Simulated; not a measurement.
# HgI3: a trial structure relaxed, part 3 of 3

Where does HgI3 go from the start given, LaBr3 type (P6_3/m, No. 176)?

DFT PBE, scalar-relativistic, plane waves, PAW.

## Step 4: Changed: dispersion d3bj, pseudopotentials.kind paw, pseudopotentials.source jth, accuracy medium, ecutwfc left out

File input.yaml:

```yaml
crystal:
  lattice:
    - [9.6469930939, 0.0, 0.0]
    - [-4.823496547, 8.3545410895, 0.0]
    - [0.0, 0.0, 4.1152030238]
  atoms:
    - { symbol: Hg, position: [0.3333333333, 0.6666666667, 0.25] }
    - { symbol: Hg, position: [0.6666666667, 0.3333333333, 0.75] }
    - { symbol: I, position: [0.3937099252, 0.1961058912, 0.25] }
    - { symbol: I, position: [0.197604034, 0.3937099252, 0.75] }
    - { symbol: I, position: [0.8038941088, 0.197604034, 0.25] }
    - { symbol: I, position: [0.6062900748, 0.8038941088, 0.75] }
    - { symbol: I, position: [0.802395966, 0.6062900748, 0.25] }
    - { symbol: I, position: [0.1961058912, 0.802395966, 0.75] }
kpoints:
  mp_grid: { grid: [6, 6, 8] }
hamiltonian:
  xc: pbe
  dispersion: d3bj
  pseudopotentials: { kind: paw, source: jth }
scf:
  occupations: { method: gaussian, width: 0.1 }
output:
  forces: true
  eigenvalues: true
  stress: true
accuracy: medium
```

Started as:

```
> dft run input.yaml --threads 1 --pin off --max-ram 2560MiB --backend cpu --events-out ev --progress --plain --runs-dir out
```

Standard output (excerpt; [...] marks lines left out):

```text
Warning: <dir> the checks of this Hg dataset prove no rule for summing its radial tables, as where they were carried onto another mesh than they were made on, and Gregory's rule is taken, under which a leading mesh point left out moves its sums only by what lay on the interval it spanned. [...]
Warning: <dir> the checks of this I dataset prove no rule for summing its radial tables, as where they were carried onto another mesh than they were made on, and Gregory's rule is taken, under which a leading mesh point left out moves its sums only by what lay on the interval it spanned. [...]
Warning: RAYON_NUM_THREADS=1 ignored (pool sized by the plan → 1); use --threads N
[...]
Pseudopotentials: kind: paw
[...]
Entropy (-TS):   -0.046670 eV (-5.834 meV/atom)
Fermi energy:    3.248232 eV
[...]
--- Forces (eV/Å), atoms counted from 1 ---
  atom   1  Hg    -0.00000000    -0.00000000     0.00000000
  atom   2  Hg     0.00000000     0.00000000     0.00000000
  atom   3  I     -0.00147154     0.00024344     0.00000000
  atom   4  I     -0.00094659    -0.00115267     0.00000000
  atom   5  I      0.00052495    -0.00139611     0.00000000
  atom   6  I      0.00147154    -0.00024344     0.00000000
  atom   7  I      0.00094659     0.00115267     0.00000000
  atom   8  I     -0.00052495     0.00139611     0.00000000
[...]
--- Stress (GPa, compression-positive) ---
       -1.168873       0.000000       0.000000
       -0.000000      -1.168873       0.000000
        0.000000       0.000000      -1.128577
  P = ⅓ Tr σ = -1.1554 GPa (-11.554 kbar)
--- Band table (eV; the first three rows and the last of 40) ---
[...]
```

It took 3 min on 1 thread of Arm Neoverse N1, shared host; peak memory 1.4 GiB.

```csv
run,ending,energy change,pressure (GPa),gap (eV),force (eV/Å),cycles,time
step 3,converged,-,0.0,0.00,0.01,-,32 min
variant,converged,not comparable,-1.2,0.00,0.00,8,3 min
```

After a change of potentials the difference of the totals has no physical meaning; the pressure goes from 0.0 to -1.2 GPa. The dispersion term, accuracy level and cutoff changed too.

## Step 5: Second relaxation, mesh chosen anew

File input.yaml:

```yaml
crystal:
  lattice:
    - [9.6469930939, 0.0, 0.0]
    - [-4.823496547, 8.3545410895, 0.0]
    - [0.0, 0.0, 4.1152030238]
  atoms:
    - { symbol: Hg, position: [0.3333333333, 0.6666666667, 0.25] }
    - { symbol: Hg, position: [0.6666666667, 0.3333333333, 0.75] }
    - { symbol: I, position: [0.3937099252, 0.1961058912, 0.25] }
    - { symbol: I, position: [0.197604034, 0.3937099252, 0.75] }
    - { symbol: I, position: [0.8038941088, 0.197604034, 0.25] }
    - { symbol: I, position: [0.6062900748, 0.8038941088, 0.75] }
    - { symbol: I, position: [0.802395966, 0.6062900748, 0.25] }
    - { symbol: I, position: [0.1961058912, 0.802395966, 0.75] }
basis:
  ecutwfc: 420
kpoints:
  mp_grid: { grid: [6, 6, 10] }
hamiltonian:
  xc: pbe
scf:
  occupations: { method: gaussian, width: 0.1 }
output:
  forces: true
  stress: true
  eigenvalues: true
relax:
  adjacent_minimum: "off"
  f_tol: 0.01
  max_steps: 80
  cell: { stress_tol: 0.05 }
```

Started as:

```
> dft run input.yaml --threads 1 --pin off --max-ram 2560MiB --backend cpu --events-out ev --progress --plain --runs-dir out
```

Standard output:

```text
Warning: RAYON_NUM_THREADS=1 ignored (pool sized by the plan → 1); use --threads N
[... 9 set-up lines as earlier in the session ...]
Crystal: 8 atoms, lattice volume = 331.670 Å³
Basis set: ecut = 420 eV, 6463 PW (Γ), exchange–correlation on 144×144×60 points (8 copies of the dense FFT grid, shifted against one another)
Bands: 86, of which v1, the nominal top of the filled ones, is band 71 counted from 1 (70 counted from 0)
[... 1 set-up line as earlier in the session ...]
Space group: P63/m (ITA 176), of the structure as read, at distance tolerance 6.9e-5 Å
k-points: 48 of 360
[... 8 set-up lines as earlier in the session ...]
SCF iter   1: F=—  HF=-72704.036167 eV  |F-HF|=—  |Δ(HF+E_count)|=         —  Δρ=2.29e-3  dr2=2.99e-2  ethr=1.77e-3  ⟨swp⟩=8.1  Hψ=17103  notcnv=0  defer=178
preconditioner: auto → LDOS  [metal: Δε(μ)=0.002 eV  Ē_g=10.297 eV  σ=0.100 eV  W_gap=0.01  n_scr=74 (ndim 8)  ℏωp=16.6 eV  f_vac=0.175  D(μ)=9.80/eV (n_scr^D=74)  β→1.0]
SCF iter   2: F=—  HF=-72704.036757 eV  |F-HF|=—  |Δ(HF+E_count)|=   5.90e-4  Δρ=1.31e-3  dr2=1.04e-2  ethr=2.11e-5  ⟨swp⟩=2.0  Hψ=6618  notcnv=0  defer=285
SCF iter   3: F=—  HF=-72704.035450 eV  |F-HF|=—  |Δ(HF+E_count)|=   1.31e-3  Δρ=3.63e-4  dr2=4.30e-4  ethr=7.31e-6  ⟨swp⟩=3.0  Hψ=7261  notcnv=0  defer=285
SCF iter   4: F=—  HF=-72704.035469 eV  |F-HF|=—  |Δ(HF+E_count)|=   1.90e-5  Δρ=1.61e-4  dr2=9.14e-5  ethr=3.03e-7  ⟨swp⟩=2.0  Hψ=6845  notcnv=0  defer=285
SCF iter   5: F=—  HF=-72704.035365 eV  |F-HF|=—  |Δ(HF+E_count)|=   1.04e-4  Δρ=5.76e-5  dr2=1.19e-5  ethr=6.43e-8  ⟨swp⟩=2.0  Hψ=6834  notcnv=0  defer=285
SCF iter   6: F=—  HF=-72704.035365 eV  |F-HF|=—  |Δ(HF+E_count)|=   3.77e-7  Δρ=1.38e-5  dr2=6.43e-7  ethr=8.40e-9  ⟨swp⟩=3.0  Hψ=8037  notcnv=0  defer=285
SCF iter   7: F=-72704.035365 eV  HF=-72704.035365 eV  |F-HF|=1.16e-8  |Δ(HF+E_count)|=   1.10e-7  Δρ=3.59e-6  dr2=6.28e-8  ethr=7.04e-11  ⟨swp⟩=15.2  Hψ=20827  notcnv=0
SCF 1 converged in 7 iterations: F = -72704.035365 eV  dr2 = 6.28e-8
relax step   1: F+E_penalty+E_count = -72704.03536482 eV  Δ(F+E_penalty+E_count) = +0.000e0 eV  max|allowed force component| = 3.388e-3 eV/Å  Δτ_max = 0.0000 Å  P = +0.020 GPa  Ω = 331.670 Å³  (7 SCF iters, dr2 threshold 1.00e-7 eV, accepted)
[... 2 set-up lines as earlier in the session ...]
iter 1 solved again at ethr=1.49e-6 eV; its pass at ethr=3.10e-3 eV (dr2=2.11e-3 eV) is discarded
SCF iter   1: F=—  HF=-72704.035465 eV  |F-HF|=—  |Δ(HF+E_count)|=         —  Δρ=3.62e-6  dr2=7.27e-8  ethr=1.49e-6  ⟨swp⟩=4.6  Hψ=28003  notcnv=0
eigensolver tolerance schedule: the retry pair's looser diagonalisation over-reported the residual by 29054.71 of it (diagonalisation noise at an unbounded share of the residual, at the tolerance the schedule requests for it); recorded, not acted on — ethr = c·dr2/N_el stays at c = 1.0e-1
preconditioner: auto → LDOS  [metal: Δε(μ)=0.002 eV  Ē_g=10.293 eV  σ=0.100 eV  W_gap=0.01  n_scr=74 (ndim 8)  ℏωp=16.6 eV  f_vac=0.173  D(μ)=10.11/eV (n_scr^D=74)  β→1.0]
SCF iter   2: F=—  HF=-72704.035365 eV  |F-HF|=—  |Δ(HF+E_count)|=   1.01e-4  Δρ=1.71e-6  dr2=7.12e-9  ethr=5.12e-11  ⟨swp⟩=3.0  Hψ=9613  notcnv=0
SCF iter   3: F=—  HF=-72704.035365 eV  |F-HF|=—  |Δ(HF+E_count)|=   2.84e-9  Δρ=4.38e-7  dr2=8.35e-10  ethr=5.01e-12  ⟨swp⟩=2.0  Hψ=6807  notcnv=0
SCF iter   4: F=—  HF=-72704.035365 eV  |F-HF|=—  |Δ(HF+E_count)|=  2.18e-10  Δρ=2.09e-7  dr2=1.41e-10  ethr=1.00e-12  ⟨swp⟩=2.2  Hψ=7190  notcnv=0
SCF iter   5: F=-72704.035365 eV  HF=-72704.035365 eV  |F-HF|=1.46e-11  |Δ(HF+E_count)|=  2.91e-11  Δρ=4.27e-8  dr2=1.12e-11  ethr=1.00e-12  ⟨swp⟩=10.2  Hψ=17665  notcnv=0
SCF 2 converged in 5 iterations: F = -72704.035365 eV  dr2 = 1.12e-11
relax step   2: F+E_penalty+E_count = -72704.03536484 eV  Δ(F+E_penalty+E_count) = -2.066e-8 eV  max|allowed force component| = 3.398e-3 eV/Å  Δτ_max = 0.0000 Å  P = +0.020 GPa  Ω = 331.670 Å³  stress off target by 3.49e-2 GPa  SCF on the basis re-selected at this cell (its energy is not comparable with the rows above)  (5 SCF iters)
basis re-selected at this cell: Δ(F+E_penalty+E_count) = -2.066e-8 eV, ΔP = -0.000 GPa vs the last step (what re-selecting the basis moved, of the pressure what is left beyond the Pulay correction that the steps carried, after the strain that the cell walked since its last selection, with what the two solves' SCF thresholds leave and, on support functions, any second-order correction that the steps lacked; it is no measure of the basis error at this ecutwfc). This SCF's stress stands 3.49e-2 GPa from its target on what of the cell is left free (relax.cell.stress_tol is 5.00e-2 GPa) and its largest allowed force component is 3.40e-3 eV/Å (relax.f_tol is 1.00e-2 eV/Å): within both
SCF converged after 5 iterations
Free energy (F): -72704.035365 eV
Harris-Foulkes:  -72704.035365 eV  (|F-HF|=1.46e-11)
Internal energy: -72703.984837 eV  (E = F + TS)
E sigma→0 (E₀):  -72704.010101 eV
Entropy (-TS):   -0.050528 eV (-6.316 meV/atom)
Fermi energy:    5.143610 eV
--- Per-component energies (eV) ---
  E_band       = -3449.202056
  E_kinetic    = 2332.398004
  E_local      = -21373.614962  (includes V_loc(G=0)·N_el)
  E_nonlocal   = -402.116025
  E_hartree    = 10325.107355
  E_xc         = -1203.309586
  E_vxc        = -1287.892745  (∫ρ·V_xc dr)
  E_paw        = -48779.210073  (= ΣΔE_a)
  E_vpaw       = -3368.193124  (= ΣTr[D̂ρ^β])
  E_aug_tail   = 0.001816  (compensation charges beyond the density's cutoff)
  E_ewald      = -13603.241365
  E_smearing   = -0.050528  (= −TS)
  E_closure    = -0.000000  (closes the sum)
  Σ components = -72704.035365   (vs F -72704.035365, Δ=0.00e0)
--- Forces (eV/Å), atoms counted from 1 ---
  atom   1  Hg    -0.00000000    -0.00000000     0.00000000
  atom   2  Hg     0.00000000     0.00000000     0.00000000
  atom   3  I     -0.00339850    -0.00051002     0.00000000
  atom   4  I     -0.00125756    -0.00319820     0.00000000
  atom   5  I      0.00214094    -0.00268818     0.00000000
  atom   6  I      0.00339850     0.00051002     0.00000000
  atom   7  I      0.00125756     0.00319820     0.00000000
  atom   8  I     -0.00214094     0.00268818     0.00000000
  max |Σ_I F_I| component: 2.17e-18 eV/Å
--- Stress (GPa, compression-positive) ---
        0.012130       0.000000       0.000000
       -0.000000       0.012130       0.000000
        0.000000       0.000000       0.034865
  P = ⅓ Tr σ = 0.0197 GPa (0.197 kbar)
--- Band table (eV; the first three rows and the last of 48) ---
  k-point 0: bands = ["-108.8191", "-108.8191", "-57.2953", "-57.2953", "-57.2883", "-57.2883", "-57.2883", "-57.2883", "-39.1466", "-39.1463", "-39.1461", "-39.1461", "-39.1459", "-39.1459", "-39.1411", "-39.1408", "-39.1408", "-39.1404", "-39.1404", "-39.1403", "-39.1178", "-39.1174", "-39.1174", "-39.1164", "-39.1164", "-39.1159", "-39.0921", "-39.0921", "-39.0916", "-39.0914", "-39.0914", "-39.0903", "-39.0894", "-39.0888", "-39.0888", "-39.0886", "-39.0885", "-39.0885", "-7.2446", "-6.7074", "-6.7074", "-6.6686", "-6.4143", "-6.4143", "-1.0844", "-0.9919", "-0.8915", "-0.8915", "-0.8910", "-0.8910", "-0.7490", "-0.7490", "-0.7018", "-0.7018", "0.7201", "1.3042", "2.8762", "2.8762", "2.9113", "2.9113", "3.0517", "3.7193", "4.0484", "4.0484", "4.4788", "4.6762", "4.6762", "5.0166", "5.0166", "5.1079", "5.1079", "5.6150", "6.1684", "7.2301", "10.1876", "10.1876", "10.3933", "11.0514", "11.0514", "11.4606", "11.5922", "11.7333", "11.8488", "11.8488", "12.5008", "13.7660"]
  k-point 1: bands = ["-108.8191", "-108.8191", "-57.2954", "-57.2954", "-57.2883", "-57.2883", "-57.2883", "-57.2883", "-39.1466", "-39.1462", "-39.1460", "-39.1460", "-39.1458", "-39.1458", "-39.1411", "-39.1408", "-39.1408", "-39.1404", "-39.1404", "-39.1404", "-39.1178", "-39.1174", "-39.1174", "-39.1165", "-39.1165", "-39.1160", "-39.0921", "-39.0921", "-39.0915", "-39.0915", "-39.0915", "-39.0903", "-39.0893", "-39.0888", "-39.0888", "-39.0887", "-39.0885", "-39.0885", "-7.2032", "-6.6836", "-6.6836", "-6.6469", "-6.4032", "-6.4032", "-1.0397", "-0.9578", "-0.9103", "-0.9103", "-0.9018", "-0.9018", "-0.7371", "-0.7371", "-0.6979", "-0.6979", "0.7527", "1.2126", "2.8298", "2.8298", "3.0027", "3.0027", "3.1115", "3.6091", "3.9118", "4.0463", "4.0463", "4.6196", "4.6196", "4.6783", "4.6783", "5.1226", "5.1226", "5.5605", "6.6265", "7.0904", "10.4444", "10.5344", "10.5344", "11.0983", "11.1462", "11.1462", "11.4915", "11.9482", "11.9482", "12.1953", "12.7462", "13.6424"]
  k-point 2: bands = ["-108.8191", "-108.8191", "-57.2955", "-57.2955", "-57.2883", "-57.2883", "-57.2883", "-57.2883", "-39.1463", "-39.1460", "-39.1458", "-39.1458", "-39.1456", "-39.1456", "-39.1411", "-39.1408", "-39.1408", "-39.1405", "-39.1405", "-39.1405", "-39.1177", "-39.1174", "-39.1174", "-39.1166", "-39.1166", "-39.1162", "-39.0920", "-39.0920", "-39.0915", "-39.0915", "-39.0915", "-39.0904", "-39.0893", "-39.0888", "-39.0888", "-39.0887", "-39.0885", "-39.0885", "-7.0867", "-6.6182", "-6.6182", "-6.5931", "-6.3758", "-6.3758", "-0.9452", "-0.9452", "-0.9232", "-0.9150", "-0.9150", "-0.8668", "-0.7211", "-0.7211", "-0.6973", "-0.6973", "0.8488", "0.9673", "2.6671", "2.6671", "2.9876", "3.2400", "3.2400", "3.2868", "3.3899", "4.0181", "4.0181", "4.0259", "4.0259", "4.6122", "4.6122", "5.0539", "5.0539", "5.3945", "6.6444", "7.1558", "10.0758", "10.8298", "10.8298", "11.1007", "11.1007", "11.1330", "11.9875", "12.5823", "12.7448", "12.7448", "13.0155", "13.0155"]
  k-point 47: bands = ["-108.8191", "-108.8191", "-57.2957", "-57.2957", "-57.2883", "-57.2883", "-57.2883", "-57.2883", "-39.1456", "-39.1456", "-39.1451", "-39.1451", "-39.1451", "-39.1451", "-39.1410", "-39.1410", "-39.1407", "-39.1407", "-39.1407", "-39.1407", "-39.1171", "-39.1171", "-39.1171", "-39.1171", "-39.1170", "-39.1170", "-39.0917", "-39.0917", "-39.0917", "-39.0917", "-39.0909", "-39.0909", "-39.0889", "-39.0889", "-39.0886", "-39.0886", "-39.0886", "-39.0886", "-6.5911", "-6.5911", "-6.3780", "-6.3780", "-6.3701", "-6.3701", "-0.8739", "-0.8739", "-0.8485", "-0.8485", "-0.8222", "-0.8222", "-0.8009", "-0.8009", "-0.6460", "-0.6460", "0.5912", "0.5912", "2.2266", "2.2266", "2.6629", "2.6629", "2.6785", "2.6785", "3.6709", "3.6709", "3.7524", "3.7524", "4.5686", "4.5686", "4.7262", "4.7262", "4.7475", "4.7475", "6.3751", "6.3751", "10.0162", "10.0162", "10.4193", "10.4193", "11.4800", "11.4800", "12.5090", "12.5090", "12.6428", "12.6428", "12.7267", "12.7267"]
--- Relaxed structure (1 steps of the walk, 1 accepted, 1 SCFs on fresh bases) ---
  F+E_penalty+E_count = -72704.03536484 eV   max|allowed force component| = 3.398e-3 eV/Å   (the final SCF, on the basis selected at the relaxed cell)
  cell:  # Å, volume = 331.6697 Å³
    - [9.646993093928614, 2.886765000053838e-11, 0.0]
    - [-4.823496546989307, 8.354541089460787, 0.0]
    - [0.0, 0.0, 4.1152030238]
  atoms:
    - { symbol: Hg, position: [0.3333333333333333, 0.6666666666666666, 0.24999999999999997] }
    - { symbol: Hg, position: [0.6666666666666667, 0.33333333333333326, 0.75] }
    - { symbol: I, position: [0.39370992520000003, 0.19610589119999997, 0.24999999999999997] }
    - { symbol: I, position: [0.19760403400000004, 0.3937099251999999, 0.75] }
    - { symbol: I, position: [0.8038941088, 0.19760403399999998, 0.24999999999999997] }
    - { symbol: I, position: [0.6062900748, 0.8038941087999999, 0.75] }
    - { symbol: I, position: [0.802395966, 0.6062900748, 0.24999999999999997] }
    - { symbol: I, position: [0.19610589120000002, 0.802395966, 0.75] }
```

Wall time 6.1 min (1 thread of Arm Neoverse N1, shared host); peak memory 1.2 GiB.

Step by step:

```csv
step,E - E(step 1) (eV/cell),largest force component (eV/Å),pressure (GPa),volume (Å³)
1,0.0000,0.0034,0.02,331.67
2,0.0000,0.0034,0.02,331.67
```

Step 1 is the start. Step 2 repeats the geometry before it on a plane-wave basis chosen anew for that cell, so its energy need not be comparable with the rows above.

|  | before | after | change |
| --- | --- | --- | --- |
| a (Å) | 9.647 | 9.647 | 0.0 % |
| b (Å) | 9.647 | 9.647 | 0.0 % |
| c (Å) | 4.115 | 4.115 | 0.0 % |
| volume (Å³/atom) | 41.46 | 41.46 | 0.0 % |
| shortest distance (Å) | 3.072 | 3.072 | 0.0 % |
| space group (0.01 Å) | P6_3/m | P6_3/m | same |

The run keeps the 12 symmetry operations of the start, so it could not have lowered the symmetry.

## Step 6: Results

The summary covers parts 1 to 3. Changes of volume or cell count from the first structure of part 1.

Formation energies count from the elements, computed with the same settings in runs not shown here.

```
                          quantity                                                                       value
                              cell  a = 9.647 Å, b = 9.647 Å, c = 4.115 Å, α = 90.00°, β = 90.00°, γ = 120.00°
                       space group                                                            P6_3/m (No. 176)
                            volume                                                               41.46 Å³/atom
                   gap on the mesh                                                                none (metal)
formation energy from the elements                                                              +0.040 eV/atom
```

The space group stayed P6_3/m, and from the first guess the volume went from 43.40 to 41.46 Å³/atom. The formation energy of +0.04 eV/atom is positive, so the elements lie lower than this structure; another structure of the compound can lie lower. The runs treat Hg, I without spin-orbit coupling.
